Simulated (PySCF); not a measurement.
# B2H6OSSi: NMR shifts at several levels of theory

How much do the NMR shifts of B2H6OSSi (`BOBS[SiH3]`) depend on the level of theory, and what does each level cost?

Programs: PySCF 2.14.0, with density-fitted response routines of our own. Each step states its level of theory. These are calculated values for one molecule in the gas phase, unless marked as measured. Atoms are numbered from 0 throughout.

## Step 1: The starting structure

11 atoms, charge 0, multiplicity 1; geometry from: GFN2-xTB. The atoms were then displaced at random by about 0.01 Å, so the start is not that level's minimum.

Bonds of the start (Å): B0–O1 1.30, O1–B2 1.31, B2–S3 1.76, S3–Si4 2.15, B0–H5 1.16, B0–H6 1.20, B2–H7 1.18, Si4–H8 1.48, Si4–H9 1.45, Si4–H10 1.45.

## Step 2: Optimising the geometry at PBE0-D3(BJ)/def2-SVP

What the job is given:

```
{"job": {"xc": "PBE0", "basis": "def2-SVP", "d3": "d3bj", "grid": 1, "shake": 0.01, "kind": "geom"}, "charge": 0, "multiplicity": 1}
B      1.825390     0.707240     0.243800
O      1.190140    -0.227940    -0.401900
B      0.541700    -1.173470    -1.035920
S     -1.193050    -1.384510    -0.868980
Si    -1.807030     0.182820     0.469730
H      2.223690     0.530690     1.318820
H      1.940560     1.782760    -0.278650
H      1.143680    -1.920900    -1.730900
H     -1.118780     0.014750     1.774520
H     -3.241660    -0.012370     0.596200
H     -1.466530     1.475100    -0.102380
```

The run is started by

```sh
$ OMP_NUM_THREADS=1 python probes_run.py task.json out
```

The driver reads the jobs from task.json and runs them one after another.

Standard output:

```text
step   0  E = -815.59847042  max force = 0.029344
step   1  E = -815.60499420  max force = 0.007031
step   2  E = -815.60497343  max force = 0.005104
step   3  E = -815.60515656  max force = 0.002658
step   4  E = -815.60518903  max force = 0.000559
step   5  E = -815.60519154  max force = 0.000377
optimisation converged
```

It took 22 s on 1 thread of Arm Neoverse V2, shared host; peak memory 0.44 GiB.

Relaxation path:

```tsv
step	energy from step 0 (eV)	largest force component (eV/Å)
0	0.0000	1.5089
1	-0.1775	0.3615
2	-0.1770	0.2625
3	-0.1819	0.1367
4	-0.1828	0.0287
5	-0.1829	0.0194
```

Close pairs (by a distance rule), those that changed most:

```tsv
bond	before (Å)	after (Å)	change (Å)
B2–S3	1.755	1.812	+0.057
B0–H5	1.160	1.209	+0.049
Si4–H10	1.454	1.492	+0.038
Si4–H9	1.453	1.489	+0.036
B0–O1	1.302	1.337	+0.035
O1–B2	1.310	1.338	+0.028
B2–H7	1.185	1.206	+0.021
S3–Si4	2.151	2.160	+0.009
```

The final coordinates are the input of the step that follows.

```tsv
at the end point	value
point group (found at 0.08 Å tolerance)	Cs
rotational constants (GHz, main isotopes)	4.369, 2.266, 1.540
dipole moment (D)	0.99
```

## Step 3: NMR shieldings: HF/pcSseg-2

What the job is given:

```
{"job": {"kind": "nmr", "xc": "HF", "basis": "pcSseg-2", "pop": false}, "charge": 0, "multiplicity": 1}
B      1.776020     0.802555     0.307834
O      1.111869    -0.163121    -0.336243
B      0.468868    -1.137989    -0.989719
S     -1.321587    -1.390829    -0.868902
Si    -1.884457     0.185333     0.496729
H      2.197058     0.570191     1.417509
H      1.921610     1.870424    -0.241411
H      1.083136    -1.896260    -1.698583
H     -1.203315     0.018348     1.813368
H     -3.358441     0.062976     0.668472
H     -1.547422     1.525248    -0.066101
```

With the program's defaults for keys left out, this is: GIAO HF/pcSseg-2 NMR shielding, non-relativistic, gas phase.

Standard output:

```text
final grid: 89528 points
cycle   1  E = -814.2935871151  dE =  4.382e-01  |g| = 5.512e-01  |ddm| = 2.337e+00
cycle   2  E = -814.3717214032  dE = -7.813e-02  |g| = 2.789e-01  |ddm| = 5.240e-01
cycle   3  E = -814.3861600018  dE = -1.444e-02  |g| = 6.996e-02  |ddm| = 2.407e-01
cycle   4  E = -814.3878546406  dE = -1.695e-03  |g| = 1.845e-02  |ddm| = 1.477e-01
cycle   5  E = -814.3879793597  dE = -1.247e-04  |g| = 4.923e-03  |ddm| = 3.059e-02
cycle   6  E = -814.3879940910  dE = -1.473e-05  |g| = 1.565e-03  |ddm| = 1.392e-02
cycle   7  E = -814.3879962952  dE = -2.204e-06  |g| = 4.275e-04  |ddm| = 5.952e-03
cycle   8  E = -814.3879964562  dE = -1.610e-07  |g| = 1.414e-04  |ddm| = 1.411e-03
cycle   9  E = -814.3879964711  dE = -1.487e-08  |g| = 4.018e-05  |ddm| = 3.373e-04
cycle  10  E = -814.3879964725  dE = -1.342e-09  |g| = 1.111e-05  |ddm| = 9.245e-05
cycle  11  E = -814.3879964726  dE = -1.255e-10  |g| = 3.325e-06  |ddm| = 3.211e-05
converged SCF energy = -814.3879964726

GIAO shielding tensors (ppm)
atom      isotropic    diamagn.    paramagn.     s11        s22        s33       span
  0 B       70.693     192.442    -121.749     25.466     73.382    113.232     87.765
  1 O       83.402     424.313    -340.911    -50.076    120.872    179.410    229.486
  2 B       71.775     191.588    -119.813     25.889     81.492    107.945     82.055
  3 S      708.249    1058.860    -350.611    496.242    749.864    878.642    382.400
  4 Si     438.022     876.559    -438.538    412.697    430.910    470.459     57.761
  5 H       26.610      29.676      -3.065     25.528     26.083     28.220      2.691
  6 H       26.603      29.600      -2.996     25.534     26.082     28.193      2.660
  7 H       26.266      26.765      -0.499     23.347     24.377     31.072      7.725
  8 H       27.491      31.347      -3.856     24.274     25.599     32.600      8.326
  9 H       27.520      28.990      -1.470     24.055     25.365     33.140      9.085
 10 H       27.494      31.354      -3.860     24.278     25.609     32.594      8.316
```

Run time: 18 s. Hardware: 1 thread of Arm Neoverse V2, shared host; peak memory 1.1 GiB.

The references, computed at this level on geometries of the same kind, shield at (ppm): 1H TMS 31.68, 29Si TMS 383.0, 17O H2O 326.3, 11B BF3·OEt2 114.5, 33S CS2 522. Their shielding less the atom's gives the shift. The references are single molecules in the gas phase, so shifts against H2O, NH3, PH3, H3PO4 or CFCl3 are not on the usual liquid scales and can be off by tens of ppm. Atoms listed in one row are averaged.

```tsv
atoms	environment	σ (ppm)	δ (ppm)
H7	hydrogen on a boron bonded to O, S	26.27	5.42
H5, H6	hydrogen on a boron bonded to O	26.61	5.08
H8, H9, H10	hydrogen on a silicon bonded to S	27.50	4.18
B0	boron bonded to O, 2 H	70.7	43.8
B2	boron bonded to O, S, H	71.8	42.7
O1	oxygen bonded to 2 B	83.4	242.9
S3	sulfur bonded to B, Si	708	-186
Si4	silicon bonded to S, 3 H	438.0	-55.1
```

## Step 4: NMR shieldings: LDA/pcSseg-2

Settings changed since step 3:

```diff
@@ -1,2 +1,2 @@
-{"job": {"kind": "nmr", "xc": "HF", "basis": "pcSseg-2", "pop": false}, "charge": 0, "multiplicity": 1}
+{"job": {"kind": "nmr", "xc": "LDA", "basis": "pcSseg-2", "pop": false}, "charge": 0, "multiplicity": 1}
 B      1.776020     0.802555     0.307834
```

With the program's defaults for keys left out, this is: GIAO LDA/pcSseg-2 NMR shielding, non-relativistic, gas phase.

Standard output:

```text
coarse grid: 10232 points
cycle   1  E = -812.6555648736  dE =  2.428e-01  |g| = 7.191e-01  |ddm| = 2.887e+00
cycle   2  E = -812.0833841331  dE =  5.722e-01  |g| = 1.805e+00  |ddm| = 1.193e+00
cycle   3  E = -812.7379314943  dE = -6.545e-01  |g| = 2.195e-01  |ddm| = 9.261e-01
cycle   4  E = -812.7460634941  dE = -8.132e-03  |g| = 1.188e-01  |ddm| = 2.718e-01
cycle   5  E = -812.7496071124  dE = -3.544e-03  |g| = 2.566e-02  |ddm| = 1.427e-01
cycle   6  E = -812.7497635201  dE = -1.564e-04  |g| = 1.055e-02  |ddm| = 4.361e-02
cycle   7  E = -812.7498003719  dE = -3.685e-05  |g| = 2.315e-03  |ddm| = 1.421e-02
cycle   8  E = -812.7498017142  dE = -1.342e-06  |g| = 8.779e-04  |ddm| = 3.044e-03
final grid: 89528 points
cycle   9  E = -812.7506906327  dE = -8.322e-05  |g| = 3.843e-03  |ddm| = 4.964e-02
cycle  10  E = -812.7506830296  dE =  7.603e-06  |g| = 7.325e-03  |ddm| = 6.864e-03
cycle  11  E = -812.7506928972  dE = -9.868e-06  |g| = 1.361e-03  |ddm| = 4.204e-03
cycle  12  E = -812.7506931624  dE = -2.651e-07  |g| = 5.367e-04  |ddm| = 1.171e-03
cycle  13  E = -812.7506932427  dE = -8.034e-08  |g| = 1.174e-04  |ddm| = 6.000e-04
cycle  14  E = -812.7506932469  dE = -4.145e-09  |g| = 1.856e-05  |ddm| = 1.569e-04
cycle  15  E = -812.7506932470  dE = -9.641e-11  |g| = 5.494e-06  |ddm| = 2.745e-05
converged SCF energy = -812.7506932470

GIAO shielding tensors (ppm)
atom      isotropic    diamagn.    paramagn.     s11        s22        s33       span
  0 B       41.964     196.717    -154.753    -18.037     45.119     98.809    116.846
  1 O      -32.151     408.423    -440.574   -205.051     12.387     96.211    301.262
  2 B       50.145     196.930    -146.785     -2.505     57.919     95.022     97.527
  3 S      613.437    1058.908    -445.470    388.256    699.378    752.678    364.422
  4 Si     373.037     881.173    -508.137    332.094    360.241    426.774     94.680
  5 H       24.869      29.685      -4.817     23.917     24.709     25.979      2.062
  6 H       24.865      29.645      -4.781     23.921     24.745     25.928      2.007
  7 H       24.633      27.360      -2.728     22.365     22.404     29.128      6.763
  8 H       25.923      29.713      -3.790     22.713     23.906     31.150      8.437
  9 H       26.060      27.999      -1.939     22.873     24.071     31.237      8.364
 10 H       25.924      29.714      -3.791     22.719     23.914     31.138      8.419
```

Wall time 30 s (1 thread of Arm Neoverse V2, shared host); peak memory 0.95 GiB.

In short: δ B0 49.0, B2 40.8, O1 366.5, S3 -130, H7 6.14, H5 5.90 ppm (means over like atoms).

## Step 5: Nuclear shieldings: PBE/pcSseg-2

Settings changed since step 4:

```diff
@@ -1,2 +1,2 @@
-{"job": {"kind": "nmr", "xc": "LDA", "basis": "pcSseg-2", "pop": false}, "charge": 0, "multiplicity": 1}
+{"job": {"kind": "nmr", "xc": "PBE", "basis": "pcSseg-2", "pop": false}, "charge": 0, "multiplicity": 1}
 B      1.776020     0.802555     0.307834
```

Level: GIAO PBE/pcSseg-2 NMR shielding, non-relativistic, gas phase.

Standard output:

```text
coarse grid: 10232 points
cycle   1  E = -815.8075008095  dE =  2.484e-01  |g| = 7.078e-01  |ddm| = 2.405e+00
cycle   2  E = -815.2768225570  dE =  5.307e-01  |g| = 1.744e+00  |ddm| = 1.159e+00
cycle   3  E = -815.8885714594  dE = -6.117e-01  |g| = 2.066e-01  |ddm| = 8.997e-01
cycle   4  E = -815.8960243395  dE = -7.453e-03  |g| = 1.070e-01  |ddm| = 2.504e-01
cycle   5  E = -815.8989816883  dE = -2.957e-03  |g| = 2.238e-02  |ddm| = 1.327e-01
cycle   6  E = -815.8991079000  dE = -1.262e-04  |g| = 8.929e-03  |ddm| = 3.657e-02
cycle   7  E = -815.8991341625  dE = -2.626e-05  |g| = 2.078e-03  |ddm| = 1.156e-02
cycle   8  E = -815.8991352689  dE = -1.106e-06  |g| = 7.407e-04  |ddm| = 2.756e-03
final grid: 89528 points
cycle   9  E = -815.9152748427  dE = -1.136e-04  |g| = 1.035e-02  |ddm| = 6.573e-02
cycle  10  E = -815.9152268094  dE =  4.803e-05  |g| = 1.848e-02  |ddm| = 2.210e-02
cycle  11  E = -815.9152956475  dE = -6.884e-05  |g| = 2.682e-03  |ddm| = 1.326e-02
cycle  12  E = -815.9152968566  dE = -1.209e-06  |g| = 9.061e-04  |ddm| = 2.256e-03
cycle  13  E = -815.9152970844  dE = -2.278e-07  |g| = 1.775e-04  |ddm| = 1.051e-03
cycle  14  E = -815.9152970925  dE = -8.071e-09  |g| = 6.702e-05  |ddm| = 2.276e-04
cycle  15  E = -815.9152970938  dE = -1.311e-09  |g| = 1.852e-05  |ddm| = 8.656e-05
cycle  16  E = -815.9152970939  dE = -1.153e-10  |g| = 3.147e-06  |ddm| = 2.708e-05
converged SCF energy = -815.9152970939

GIAO shielding tensors (ppm)
atom      isotropic    diamagn.    paramagn.     s11        s22        s33       span
  0 B       48.566     196.289    -147.723     -3.570     49.653     99.614    103.184
  1 O      -13.718     404.869    -418.587   -171.164     27.283    102.725    273.889
  2 B       54.078     196.628    -142.550      4.500     62.200     95.534     91.033
  3 S      630.358    1059.040    -428.682    421.114    702.268    767.692    346.578
  4 Si     388.451     880.565    -492.114    352.429    376.189    436.735     84.306
  5 H       25.482      29.940      -4.459     24.650     25.164     26.632      1.982
  6 H       25.477      29.887      -4.410     24.650     25.197     26.585      1.935
  7 H       25.177      27.456      -2.279     22.872     23.023     29.636      6.763
  8 H       26.507      30.482      -3.975     23.376     24.528     31.618      8.243
  9 H       26.656      28.528      -1.872     23.493     24.670     31.806      8.313
 10 H       26.508      30.484      -3.976     23.381     24.536     31.608      8.227
```

Run time: 38 s. Hardware: 1 thread of Arm Neoverse V2, shared host; peak memory 0.87 GiB.

This run: δ B0 44.1, B2 38.6, O1 341.6, S3 -133, H7 6.00, H5 5.70 ppm (means over like atoms).

## Step 6: NMR shieldings: BLYP/pcSseg-2

Settings changed since step 5:

```diff
@@ -1,2 +1,2 @@
-{"job": {"kind": "nmr", "xc": "PBE", "basis": "pcSseg-2", "pop": false}, "charge": 0, "multiplicity": 1}
+{"job": {"kind": "nmr", "xc": "BLYP", "basis": "pcSseg-2", "pop": false}, "charge": 0, "multiplicity": 1}
 B      1.776020     0.802555     0.307834
```

Method: GIAO BLYP/pcSseg-2 NMR shielding, non-relativistic, gas phase.

Standard output:

```text
coarse grid: 10232 points
cycle   1  E = -816.2413667975  dE =  2.493e-01  |g| = 7.872e-01  |ddm| = 2.367e+00
cycle   2  E = -815.5686991669  dE =  6.727e-01  |g| = 1.948e+00  |ddm| = 1.288e+00
cycle   3  E = -816.3377893634  dE = -7.691e-01  |g| = 2.424e-01  |ddm| = 1.014e+00
cycle   4  E = -816.3475274577  dE = -9.738e-03  |g| = 1.335e-01  |ddm| = 2.941e-01
cycle   5  E = -816.3520643863  dE = -4.537e-03  |g| = 2.604e-02  |ddm| = 1.614e-01
cycle   6  E = -816.3522329999  dE = -1.686e-04  |g| = 1.053e-02  |ddm| = 4.149e-02
cycle   7  E = -816.3522693373  dE = -3.634e-05  |g| = 2.471e-03  |ddm| = 1.388e-02
cycle   8  E = -816.3522709698  dE = -1.633e-06  |g| = 8.548e-04  |ddm| = 3.397e-03
final grid: 89528 points
cycle   9  E = -816.3676278954  dE = -1.006e-04  |g| = 3.445e-03  |ddm| = 5.544e-02
cycle  10  E = -816.3676251146  dE =  2.781e-06  |g| = 4.676e-03  |ddm| = 8.213e-03
cycle  11  E = -816.3676303412  dE = -5.227e-06  |g| = 1.344e-03  |ddm| = 5.164e-03
cycle  12  E = -816.3676306620  dE = -3.208e-07  |g| = 5.307e-04  |ddm| = 9.853e-04
cycle  13  E = -816.3676307109  dE = -4.889e-08  |g| = 1.777e-04  |ddm| = 4.590e-04
cycle  14  E = -816.3676307196  dE = -8.762e-09  |g| = 3.611e-05  |ddm| = 2.133e-04
cycle  15  E = -816.3676307200  dE = -3.547e-10  |g| = 1.279e-05  |ddm| = 5.348e-05
converged SCF energy = -816.3676307200

GIAO shielding tensors (ppm)
atom      isotropic    diamagn.    paramagn.     s11        s22        s33       span
  0 B       47.750     193.999    -146.248     -2.933     48.569     97.616    100.549
  1 O      -11.525     402.913    -414.438   -166.947     27.705    104.667    271.614
  2 B       51.485     194.326    -142.841      0.937     60.676     92.841     91.904
  3 S      609.992    1059.161    -449.169    400.542    678.447    750.987    350.445
  4 Si     375.216     879.734    -504.518    339.842    362.038    423.768     83.926
  5 H       25.804      30.095      -4.291     24.979     25.444     26.989      2.009
  6 H       25.800      30.052      -4.252     24.979     25.478     26.942      1.964
  7 H       25.481      28.046      -2.565     23.210     23.380     29.853      6.643
  8 H       26.767      30.402      -3.634     23.701     24.823     31.779      8.078
  9 H       26.946      28.639      -1.693     23.836     24.990     32.012      8.176
 10 H       26.768      30.404      -3.635     23.706     24.831     31.768      8.063
```

Wall time 36 s (1 thread of Arm Neoverse V2, shared host); peak memory 0.87 GiB.

This run: δ B0 43.4, B2 39.6, O1 336.7, S3 -122, H7 5.89, H5 5.57 ppm (means over like atoms).

## Step 7: Nuclear shieldings: BP86/pcSseg-2

Settings changed since step 6:

```diff
@@ -1,2 +1,2 @@
-{"job": {"kind": "nmr", "xc": "BLYP", "basis": "pcSseg-2", "pop": false}, "charge": 0, "multiplicity": 1}
+{"job": {"kind": "nmr", "xc": "BP86", "basis": "pcSseg-2", "pop": false}, "charge": 0, "multiplicity": 1}
 B      1.776020     0.802555     0.307834
```

Method: GIAO BP86/pcSseg-2 NMR shielding, non-relativistic, gas phase.

Standard output:

```text
coarse grid: 10232 points
cycle   1  E = -816.3642047231  dE =  2.506e-01  |g| = 7.234e-01  |ddm| = 2.372e+00
cycle   2  E = -815.8251287352  dE =  5.391e-01  |g| = 1.763e+00  |ddm| = 1.140e+00
cycle   3  E = -816.4479251330  dE = -6.228e-01  |g| = 2.114e-01  |ddm| = 8.857e-01
cycle   4  E = -816.4556117826  dE = -7.687e-03  |g| = 1.124e-01  |ddm| = 2.561e-01
cycle   5  E = -816.4588850418  dE = -3.273e-03  |g| = 2.156e-02  |ddm| = 1.368e-01
cycle   6  E = -816.4589995251  dE = -1.145e-04  |g| = 9.000e-03  |ddm| = 3.536e-02
cycle   7  E = -816.4590256725  dE = -2.615e-05  |g| = 2.202e-03  |ddm| = 1.156e-02
cycle   8  E = -816.4590269358  dE = -1.263e-06  |g| = 7.592e-04  |ddm| = 2.913e-03
final grid: 89528 points
cycle   9  E = -816.4765821920  dE = -1.030e-04  |g| = 5.231e-03  |ddm| = 5.642e-02
cycle  10  E = -816.4765731069  dE =  9.085e-06  |g| = 8.511e-03  |ddm| = 1.182e-02
cycle  11  E = -816.4765876916  dE = -1.458e-05  |g| = 1.563e-03  |ddm| = 6.524e-03
cycle  12  E = -816.4765880502  dE = -3.586e-07  |g| = 7.357e-04  |ddm| = 1.456e-03
cycle  13  E = -816.4765881763  dE = -1.261e-07  |g| = 1.809e-04  |ddm| = 7.373e-04
cycle  14  E = -816.4765881860  dE = -9.639e-09  |g| = 3.864e-05  |ddm| = 2.230e-04
cycle  15  E = -816.4765881863  dE = -3.699e-10  |g| = 1.377e-05  |ddm| = 4.800e-05
converged SCF energy = -816.4765881863

GIAO shielding tensors (ppm)
atom      isotropic    diamagn.    paramagn.     s11        s22        s33       span
  0 B       49.890     196.147    -146.257     -1.160     50.978     99.854    101.014
  1 O       -9.532     404.861    -414.392   -163.799     29.713    105.491    269.291
  2 B       54.813     196.341    -141.528      5.524     63.322     95.594     90.070
  3 S      627.651    1059.197    -431.545    418.814    697.620    766.520    347.705
  4 Si     386.118     880.580    -494.462    350.175    374.145    434.034     83.859
  5 H       25.577      29.966      -4.388     24.754     25.233     26.745      1.991
  6 H       25.573      29.912      -4.339     24.754     25.265     26.700      1.946
  7 H       25.261      27.439      -2.178     22.952     23.123     29.707      6.755
  8 H       26.572      30.490      -3.918     23.448     24.600     31.669      8.221
  9 H       26.725      28.563      -1.837     23.569     24.727     31.880      8.310
 10 H       26.573      30.492      -3.919     23.453     24.608     31.659      8.206
```

Wall time 36 s (1 thread of Arm Neoverse V2, shared host); peak memory 0.87 GiB.

This run: δ B0 43.5, B2 38.5, O1 335.6, S3 -133, H7 5.97, H5 5.66 ppm (means over like atoms).

## Step 8: Shielding tensors: OPBE/pcSseg-2

Settings changed since step 7:

```diff
@@ -1,2 +1,2 @@
-{"job": {"kind": "nmr", "xc": "BP86", "basis": "pcSseg-2", "pop": false}, "charge": 0, "multiplicity": 1}
+{"job": {"kind": "nmr", "xc": "OPBE", "basis": "pcSseg-2", "pop": false}, "charge": 0, "multiplicity": 1}
 B      1.776020     0.802555     0.307834
```

Level: GIAO OPBE/pcSseg-2 NMR shielding, non-relativistic, gas phase.

Standard output:

```text
coarse grid: 10232 points
cycle   1  E = -816.1574546258  dE =  2.344e-01  |g| = 6.381e-01  |ddm| = 2.416e+00
cycle   2  E = -815.7773982188  dE =  3.801e-01  |g| = 1.490e+00  |ddm| = 1.082e+00
cycle   3  E = -816.2290561237  dE = -4.517e-01  |g| = 1.668e-01  |ddm| = 7.850e-01
cycle   4  E = -816.2342789122  dE = -5.223e-03  |g| = 8.426e-02  |ddm| = 2.150e-01
cycle   5  E = -816.2362010217  dE = -1.922e-03  |g| = 1.702e-02  |ddm| = 1.072e-01
cycle   6  E = -816.2362799465  dE = -7.892e-05  |g| = 6.767e-03  |ddm| = 2.993e-02
cycle   7  E = -816.2362944201  dE = -1.447e-05  |g| = 1.701e-03  |ddm| = 8.639e-03
cycle   8  E = -816.2362951263  dE = -7.062e-07  |g| = 7.383e-04  |ddm| = 2.416e-03
final grid: 89528 points
cycle   9  E = -816.2570365938  dE = -2.559e-04  |g| = 2.542e-02  |ddm| = 9.652e-02
cycle  10  E = -816.2567518238  dE =  2.848e-04  |g| = 4.494e-02  |ddm| = 5.313e-02
cycle  11  E = -816.2571696554  dE = -4.178e-04  |g| = 5.298e-03  |ddm| = 3.128e-02
cycle  12  E = -816.2571741407  dE = -4.485e-06  |g| = 2.482e-03  |ddm| = 5.648e-03
cycle  13  E = -816.2571757089  dE = -1.568e-06  |g| = 4.004e-04  |ddm| = 2.453e-03
cycle  14  E = -816.2571757492  dE = -4.033e-08  |g| = 1.520e-04  |ddm| = 5.171e-04
cycle  15  E = -816.2571757559  dE = -6.694e-09  |g| = 3.697e-05  |ddm| = 1.887e-04
cycle  16  E = -816.2571757564  dE = -4.475e-10  |g| = 6.382e-06  |ddm| = 5.488e-05
converged SCF energy = -816.2571757564

GIAO shielding tensors (ppm)
atom      isotropic    diamagn.    paramagn.     s11        s22        s33       span
  0 B       55.952     198.283    -142.331      8.130     56.250    103.476     95.346
  1 O       11.207     410.008    -398.801   -130.453     49.486    114.588    245.040
  2 B       61.553     198.756    -137.204     16.102     69.035     99.521     83.418
  3 S      662.210    1059.694    -397.484    464.534    728.155    793.943    329.409
  4 Si     413.615     881.471    -467.856    380.575    402.355    457.914     77.339
  5 H       25.565      30.032      -4.466     24.807     25.177     26.712      1.905
  6 H       25.561      29.951      -4.391     24.806     25.205     26.671      1.865
  7 H       25.236      26.816      -1.580     22.857     23.091     29.759      6.902
  8 H       26.617      31.344      -4.727     23.487     24.657     31.707      8.220
  9 H       26.737      28.786      -2.049     23.531     24.736     31.945      8.414
 10 H       26.619      31.348      -4.730     23.492     24.666     31.698      8.205
```

Run time: 39 s. Hardware: 1 thread of Arm Neoverse V2, shared host; peak memory 0.87 GiB.

This run: δ B0 41.8, B2 36.2, O1 318.0, S3 -145, H7 5.96, H5 5.64 ppm (means over like atoms).

(Part 1 of 2 ends here.)
